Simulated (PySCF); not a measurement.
# AtN (triplet) at other levels of theory, part 3 of 4

PySCF 2.14.0; each run moves one setting of the base script, with the edits that it forces.

## Step 5: Pw6b95 (UKS)

Variant 3 changes functional: none (Hartree–Fock) → pw6b95; SCF type: UHF → UKS; step after the SCF: mp2 → analyze.

The input, input.py:

```python
from pyscf import gto, dft

mol = gto.M(
    atom='At 0 0 0; N 0 0 1.976',
    basis='jorge-dzp',
    charge=0,
    spin=2,
    symmetry=True,
    verbose=4,
)
mf = dft.UKS(mol, xc='pw6b95')
mf.kernel()
mf.analyze()
print('orbital energies (hartree):', [e[max(0, n-3):n+3].round(4) for e, n in zip(mf.mo_energy, mol.nelec)])
```

Command:

```sh
$ OMP_NUM_THREADS=1 python input.py
```

Output:

```text
[lines on the frontier levels of each cycle are left out]
[... 49 set-up lines left out, the same as in an earlier log ...]
XC functionals = pw6b95
    Y. Zhao and D. G. Truhlar.,  J. Phys. Chem. A 109, 5656 (2005)
[... 13 set-up lines left out, the same as in an earlier log ...]
init E= -20091.4735288404

cycle= 1 E= -21315.3719851009  delta_E= -1.22e+03  |g|= 13.3  |ddm|= 5.25
cycle= 2 E= -21315.5291615994  delta_E= -0.157  |g|= 0.332  |ddm|= 0.916
cycle= 3 E= -21315.5329186569  delta_E= -0.00376  |g|= 0.0666  |ddm|= 0.335
cycle= 4 E= -21315.5335531478  delta_E= -0.000634  |g|= 0.0437  |ddm|= 0.159
cycle= 5 E= -21315.534063223  delta_E= -0.00051  |g|= 0.0285  |ddm|= 0.0818
cycle= 6 E= -21315.5344934813  delta_E= -0.00043  |g|= 0.00348  |ddm|= 0.0435
cycle= 7 E= -21315.5345111809  delta_E= -1.77e-05  |g|= 0.00112  |ddm|= 0.0138
cycle= 8 E= -21315.5345123673  delta_E= -1.19e-06  |g|= 0.000264  |ddm|= 0.00298
cycle= 9 E= -21315.5345125673  delta_E= -2e-07  |g|= 8.59e-05  |ddm|= 0.00169
cycle= 10 E= -21315.5345125849  delta_E= -1.76e-08  |g|= 1.82e-05  |ddm|= 0.000545
cycle= 11 E= -21315.5345125855  delta_E= -5.53e-10  |g|= 2.93e-06  |ddm|= 0.0001
Extra cycle  E= -21315.5345125855  delta_E= -2.55e-11  |g|= 2.85e-06  |ddm|= 1.05e-05
converged SCF energy = -21315.5345125855  <S^2> = 2.0106868  2S+1 = 3.0071161
**** SCF Summaries ****
Total Energy =                      -21315.534512585487391
Nuclear Repulsion Energy =             159.342328186943348
One-electron Energy =               -29614.477177059729001
Two-electron Energy =                 8139.600336287297068
Two-electron Coulomb Energy =         8534.059218819053058
DFT Exchange-Correlation Energy =     -394.458882531756046
TODO: total wave-function symmetry for Coov
alpha occupancy for each irrep:     A1  E1x  E1y  E2x  E2y  E3x  E3y
                                    21   11   11    0    0    0    0
beta  occupancy for each irrep:     A1  E1x  E1y  E2x  E2y  E3x  E3y
                                    21   10   10    0    0    0    0
**** MO energy ****
alpha MO #1 (A1 #1), energy= -3138.20940996097 occ= 1
alpha MO #2 (A1 #2), energy= -537.068350709715 occ= 1
alpha MO #3 (A1 #3), energy= -518.092415445624 occ= 1
alpha MO #4 (E1x #1), energy= -518.091835318106 occ= 1
alpha MO #5 (E1y #1), energy= -518.091835318106 occ= 1
alpha MO #6 (A1 #4), energy= -131.733194010198 occ= 1
alpha MO #7 (A1 #5), energy= -122.129854951733 occ= 1
alpha MO #8 (E1x #2), energy= -122.126875967296 occ= 1
alpha MO #9 (E1y #2), energy= -122.126875967296 occ= 1
alpha MO #10 (A1 #6), energy= -105.614903054516 occ= 1
alpha MO #11 (E1x #3), energy= -105.614445423943 occ= 1
alpha MO #12 (E1y #3), energy= -105.614445423943 occ= 1
alpha MO #13 (E2x #1), energy= -105.613151323274 occ= 1
alpha MO #14 (E2y #1), energy= -105.613151323274 occ= 1
alpha MO #15 (A1 #7), energy= -31.0686643767314 occ= 1
alpha MO #16 (A1 #8), energy= -26.9128870855456 occ= 1
alpha MO #17 (E1x #4), energy= -26.9082914985284 occ= 1
alpha MO #18 (E1y #4), energy= -26.9082914985284 occ= 1
alpha MO #19 (A1 #9), energy= -18.5764276763809 occ= 1
alpha MO #20 (E1x #5), energy= -18.5748662353693 occ= 1
alpha MO #21 (E1y #5), energy= -18.5748662353693 occ= 1
alpha MO #22 (E2x #2), energy= -18.5713467471212 occ= 1
alpha MO #23 (E2y #2), energy= -18.5713467471212 occ= 1
alpha MO #24 (A1 #10), energy= -14.5414068224194 occ= 1
alpha MO #25 (A1 #11), energy= -8.8607211968632 occ= 1
alpha MO #26 (E1x #6), energy= -8.86018260777803 occ= 1
alpha MO #27 (E1y #6), energy= -8.86018260777803 occ= 1
alpha MO #28 (E2x #3), energy= -8.85857782491753 occ= 1
alpha MO #29 (E2y #3), energy= -8.85857782491753 occ= 1
alpha MO #30 (E3x #1), energy= -8.85595493910299 occ= 1
alpha MO #31 (E3y #1), energy= -8.85595493910299 occ= 1
alpha MO #32 (A1 #12), energy= -5.8923707259196 occ= 1
alpha MO #33 (A1 #13), energy= -4.40178198216382 occ= 1
alpha MO #34 (E1x #7), energy= -4.39114270193525 occ= 1
alpha MO #35 (E1y #7), energy= -4.39114270193525 occ= 1
alpha MO #36 (A1 #14), energy= -1.6892580174003 occ= 1
alpha MO #37 (E1x #8), energy= -1.68087221032545 occ= 1
alpha MO #38 (E1y #8), energy= -1.68087221032545 occ= 1
alpha MO #39 (E2x #4), energy= -1.67026665405528 occ= 1
alpha MO #40 (E2y #4), energy= -1.67026665405528 occ= 1
alpha MO #41 (A1 #15), energy= -0.879160934723618 occ= 1
alpha MO #42 (A1 #16), energy= -0.611256880324753 occ= 1
alpha MO #43 (E1x #9), energy= -0.388616649898369 occ= 1
alpha MO #44 (E1y #9), energy= -0.388616649898369 occ= 1
alpha MO #45 (A1 #17), energy= -0.375634700654079 occ= 1
alpha MO #46 (E1x #10), energy= -0.265481286425237 occ= 1
alpha MO #47 (E1y #10), energy= -0.265481286425237 occ= 1
alpha MO #48 (A1 #18), energy= -0.0444054535036251 occ= 0
alpha MO #49 (E1x #11), energy= 0.31215114860683 occ= 0
alpha MO #50 (E1y #11), energy= 0.31215114860683 occ= 0
alpha MO #51 (A1 #19), energy= 0.320125370837015 occ= 0
alpha MO #52 (A1 #20), energy= 0.324742686877398 occ= 0
alpha MO #53 (E1x #12), energy= 0.516526331093388 occ= 0
alpha MO #54 (E1y #12), energy= 0.516526331093388 occ= 0
alpha MO #55 (A1 #21), energy= 0.57144263940862 occ= 0
alpha MO #56 (A1 #22), energy= 0.971107677768742 occ= 0
alpha MO #57 (A1 #23), energy= 1.34958882857173 occ= 0
alpha MO #58 (E1x #13), energy= 1.36340265685351 occ= 0
alpha MO #59 (E1y #13), energy= 1.36340265685351 occ= 0
alpha MO #60 (E2x #5), energy= 1.37694529645889 occ= 0
alpha MO #61 (E2y #5), energy= 1.37694529645889 occ= 0
alpha MO #62 (E3x #2), energy= 1.38615830135406 occ= 0
alpha MO #63 (E3y #2), energy= 1.38615830135406 occ= 0
alpha MO #64 (E1x #14), energy= 1.77425333180369 occ= 0
alpha MO #65 (E1y #14), energy= 1.77425333180369 occ= 0
alpha MO #66 (A1 #24), energy= 1.78115474015694 occ= 0
alpha MO #67 (E2x #6), energy= 1.86186470708069 occ= 0
alpha MO #68 (E2y #6), energy= 1.86186470708069 occ= 0
alpha MO #69 (E2x #7), energy= 1.98167315610489 occ= 0
alpha MO #70 (E2y #7), energy= 1.98167315610489 occ= 0
alpha MO #71 (E1x #15), energy= 2.12602023708178 occ= 0
alpha MO #72 (E1y #15), energy= 2.12602023708178 occ= 0
alpha MO #73 (A1 #25), energy= 2.64296634212967 occ= 0
alpha MO #74 (A1 #26), energy= 25.0503305752081 occ= 0
alpha MO #75 (E1x #16), energy= 139.564597780859 occ= 0
alpha MO #76 (E1y #16), energy= 139.564597780859 occ= 0
alpha MO #77 (A1 #27), energy= 139.65164733012 occ= 0
alpha MO #78 (A1 #28), energy= 6243.52133744546 occ= 0
beta  MO #1 (A1 #1), energy= -3138.20922908809 occ= 1
beta  MO #2 (A1 #2), energy= -537.068253334125 occ= 1
beta  MO #3 (A1 #3), energy= -518.092442958265 occ= 1
beta  MO #4 (E1x #1), energy= -518.091578817891 occ= 1
beta  MO #5 (E1y #1), energy= -518.091578817891 occ= 1
beta  MO #6 (A1 #4), energy= -131.733065430945 occ= 1
beta  MO #7 (A1 #5), energy= -122.129910588467 occ= 1
beta  MO #8 (E1x #2), energy= -122.12658699509 occ= 1
beta  MO #9 (E1y #2), energy= -122.12658699509 occ= 1
beta  MO #10 (A1 #6), energy= -105.61486681246 occ= 1
beta  MO #11 (E1x #3), energy= -105.614358135552 occ= 1
beta  MO #12 (E1y #3), energy= -105.614358135552 occ= 1
beta  MO #13 (E2x #1), energy= -105.612938535771 occ= 1
beta  MO #14 (E2y #1), energy= -105.612938535771 occ= 1
beta  MO #15 (A1 #7), energy= -31.0684005081688 occ= 1
beta  MO #16 (A1 #8), energy= -26.9129375118957 occ= 1
beta  MO #17 (E1x #4), energy= -26.9077818344115 occ= 1
beta  MO #18 (E1y #4), energy= -26.9077818344115 occ= 1
beta  MO #19 (A1 #9), energy= -18.5763806249716 occ= 1
beta  MO #20 (E1x #5), energy= -18.574643663551 occ= 1
beta  MO #21 (E1y #5), energy= -18.574643663551 occ= 1
beta  MO #22 (E2x #2), energy= -18.5710022092306 occ= 1
beta  MO #23 (E2y #2), energy= -18.5710022092306 occ= 1
beta  MO #24 (A1 #10), energy= -14.5064730270941 occ= 1
beta  MO #25 (A1 #11), energy= -8.86063755668716 occ= 1
beta  MO #26 (E1x #6), energy= -8.86003664265971 occ= 1
beta  MO #27 (E1y #6), energy= -8.86003664265971 occ= 1
beta  MO #28 (E2x #3), energy= -8.85830885877141 occ= 1
beta  MO #29 (E2y #3), energy= -8.85830885877141 occ= 1
beta  MO #30 (E3x #1), energy= -8.8556111154792 occ= 1
beta  MO #31 (E3y #1), energy= -8.8556111154792 occ= 1
beta  MO #32 (A1 #12), energy= -5.89152685028083 occ= 1
beta  MO #33 (A1 #13), energy= -4.40177931583326 occ= 1
beta  MO #34 (E1x #7), energy= -4.38977460037805 occ= 1
beta  MO #35 (E1y #7), energy= -4.38977460037805 occ= 1
beta  MO #36 (A1 #14), energy= -1.6884453308674 occ= 1
beta  MO #37 (E1x #8), energy= -1.68020362374946 occ= 1
beta  MO #38 (E1y #8), energy= -1.68020362374946 occ= 1
beta  MO #39 (E2x #4), energy= -1.66836709408049 occ= 1
beta  MO #40 (E2y #4), energy= -1.66836709408049 occ= 1
beta  MO #41 (A1 #15), energy= -0.794805760466772 occ= 1
beta  MO #42 (A1 #16), energy= -0.57097051164158 occ= 1
beta  MO #43 (A1 #17), energy= -0.337998409278001 occ= 1
beta  MO #44 (E1x #9), energy= -0.316916800643043 occ= 1
beta  MO #45 (E1y #9), energy= -0.316916800643043 occ= 1
beta  MO #46 (E1x #10), energy= -0.0870296843611129 occ= 0
beta  MO #47 (E1y #10), energy= -0.0870296843611129 occ= 0
beta  MO #48 (A1 #18), energy= -0.0198521442999393 occ= 0
beta  MO #49 (E1x #11), energy= 0.316503544867146 occ= 0
beta  MO #50 (E1y #11), energy= 0.316503544867146 occ= 0
beta  MO #51 (A1 #19), energy= 0.325006295027679 occ= 0
beta  MO #52 (A1 #20), energy= 0.333060380595862 occ= 0
beta  MO #53 (E1x #12), energy= 0.592755381002149 occ= 0
beta  MO #54 (E1y #12), energy= 0.592755381002149 occ= 0
beta  MO #55 (A1 #21), energy= 0.596216777548609 occ= 0
beta  MO #56 (A1 #22), energy= 1.02683903257712 occ= 0
beta  MO #57 (A1 #23), energy= 1.35425745215084 occ= 0
beta  MO #58 (E1x #13), energy= 1.36602137260704 occ= 0
beta  MO #59 (E1y #13), energy= 1.36602137260704 occ= 0
beta  MO #60 (E2x #5), energy= 1.37802008259762 occ= 0
beta  MO #61 (E2y #5), energy= 1.37802008259762 occ= 0
beta  MO #62 (E3x #2), energy= 1.38879384623218 occ= 0
beta  MO #63 (E3y #2), energy= 1.38879384623218 occ= 0
beta  MO #64 (A1 #24), energy= 1.81249147986261 occ= 0
beta  MO #65 (E1x #14), energy= 1.81972214373067 occ= 0
beta  MO #66 (E1y #14), energy= 1.81972214373067 occ= 0
beta  MO #67 (E2x #6), energy= 1.96459399041186 occ= 0
beta  MO #68 (E2y #6), energy= 1.96459399041186 occ= 0
beta  MO #69 (E2x #7), energy= 2.0054503644871 occ= 0
beta  MO #70 (E2y #7), energy= 2.0054503644871 occ= 0
beta  MO #71 (E1x #15), energy= 2.15337541881186 occ= 0
beta  MO #72 (E1y #15), energy= 2.15337541881186 occ= 0
beta  MO #73 (A1 #25), energy= 2.66949509708611 occ= 0
beta  MO #74 (A1 #26), energy= 25.0913524527969 occ= 0
beta  MO #75 (E1x #16), energy= 139.565134449161 occ= 0
beta  MO #76 (E1y #16), energy= 139.565134449161 occ= 0
beta  MO #77 (A1 #27), energy= 139.65150068542 occ= 0
beta  MO #78 (A1 #28), energy= 6243.52147075057 occ= 0
 ** Mulliken pop alpha/beta on meta-lowdin orthogonal AOs **
 ** Mulliken pop       alpha | beta **
pop of  0 At 1s        0.97291 | 0.97291
pop of  0 At 2s        0.97123 | 0.97123
pop of  0 At 3s        0.98480 | 0.98480
pop of  0 At 4s        0.99233 | 0.99233
pop of  0 At 5s        0.99384 | 0.99386
pop of  0 At 6s        0.93115 | 0.92809
pop of  0 At 7s        0.04882 | 0.04798
pop of  0 At 8s        0.04939 | 0.04919
pop of  0 At 2px       0.99721 | 0.99721
pop of  0 At 2py       0.99721 | 0.99721
pop of  0 At 2pz       0.99721 | 0.99721
pop of  0 At 3px       0.99633 | 0.99632
pop of  0 At 3py       0.99633 | 0.99632
pop of  0 At 3pz       0.99629 | 0.99629
pop of  0 At 4px       0.99551 | 0.99548
pop of  0 At 4py       0.99551 | 0.99548
pop of  0 At 4pz       0.99541 | 0.99543
pop of  0 At 5px       0.99665 | 0.99659
pop of  0 At 5py       0.99665 | 0.99659
pop of  0 At 5pz       0.99661 | 0.99664
pop of  0 At 6px       0.99822 | 0.85696
pop of  0 At 6py       0.99822 | 0.85696
pop of  0 At 6pz       0.45681 | 0.53587
pop of  0 At 7px       0.00183 | 0.00143
pop of  0 At 7py       0.00183 | 0.00143
pop of  0 At 7pz       0.00869 | 0.00876
pop of  0 At 8px       0.01351 | 0.01338
pop of  0 At 8py       0.01351 | 0.01338
pop of  0 At 8pz       0.01362 | 0.01372
pop of  0 At 3dxy      1.00000 | 1.00000
pop of  0 At 3dyz      1.00000 | 1.00000
pop of  0 At 3dz^2     1.00000 | 1.00000
pop of  0 At 3dxz      1.00000 | 1.00000
pop of  0 At 3dx2-y2    1.00000 | 1.00000
pop of  0 At 4dxy      0.99976 | 0.99976
pop of  0 At 4dyz      0.99975 | 0.99975
pop of  0 At 4dz^2     0.99974 | 0.99974
pop of  0 At 4dxz      0.99975 | 0.99975
pop of  0 At 4dx2-y2    0.99976 | 0.99976
pop of  0 At 5dxy      0.99997 | 0.99998
pop of  0 At 5dyz      0.99985 | 0.99968
pop of  0 At 5dz^2     0.99895 | 0.99891
pop of  0 At 5dxz      0.99985 | 0.99968
pop of  0 At 5dx2-y2    0.99997 | 0.99998
pop of  0 At 6dxy      0.00027 | 0.00026
pop of  0 At 6dyz      0.00069 | 0.00041
pop of  0 At 6dz^2     0.00089 | 0.00092
pop of  0 At 6dxz      0.00069 | 0.00041
pop of  0 At 6dx2-y2    0.00027 | 0.00026
pop of  0 At 4f-3      0.99956 | 0.99956
pop of  0 At 4f-2      0.99957 | 0.99957
pop of  0 At 4f-1      0.99957 | 0.99957
pop of  0 At 4f+0      0.99957 | 0.99957
pop of  0 At 4f+1      0.99957 | 0.99957
pop of  0 At 4f+2      0.99957 | 0.99957
pop of  0 At 4f+3      0.99956 | 0.99956
pop of  0 At 5f-3      0.00044 | 0.00044
pop of  0 At 5f-2      0.00044 | 0.00044
pop of  0 At 5f-1      0.00086 | 0.00054
pop of  0 At 5f+0      0.00101 | 0.00100
pop of  0 At 5f+1      0.00086 | 0.00054
pop of  0 At 5f+2      0.00044 | 0.00044
pop of  0 At 5f+3      0.00044 | 0.00044
pop of  1 N 1s        0.99997 | 0.99998
pop of  1 N 2s        0.95688 | 0.94637
pop of  1 N 3s        0.00155 | 0.00280
pop of  1 N 4s        0.00010 | 0.00020
pop of  1 N 2px       0.99441 | 0.14135
pop of  1 N 2py       0.99441 | 0.14135
pop of  1 N 2pz       0.62979 | 0.56322
pop of  1 N 3px       0.00457 | 0.00088
pop of  1 N 3py       0.00457 | 0.00088
pop of  1 N 3pz       0.00033 | 0.00091
pop of  1 N 3dxy      0.00000 | 0.00000
pop of  1 N 3dyz      0.00104 | 0.00045
pop of  1 N 3dz^2     0.00209 | 0.00205
pop of  1 N 3dxz      0.00104 | 0.00045
pop of  1 N 3dx2-y2    0.00000 | 0.00000
In total            47.00000 | 45.00000
 ** Mulliken atomic charges   ( Nelec_alpha | Nelec_beta ) **
charge of  0At =      0.39163  (    42.40925     42.19912 )
charge of  1N =     -0.39163  (     4.59075      2.80088 )
Dipole moment(X, Y, Z, Debye):  0.00000,  0.00000, -2.17330
orbital energies (hartree): [array([-0.3756, -0.2655, -0.2655, -0.0444,  0.3122,  0.3122]), array([-0.338 , -0.3169, -0.3169, -0.087 , -0.087 , -0.0199])]
```

Run time: 13 s. Hardware: 1 thread of Arm Neoverse V1, shared host; peak memory 0.3 GiB.

This run: E(SCF) = -21315.534513 Eh, 11 cycles, ⟨S²⟩ = 2.011, μ = 2.17 D.

[end of part 3 of 4]
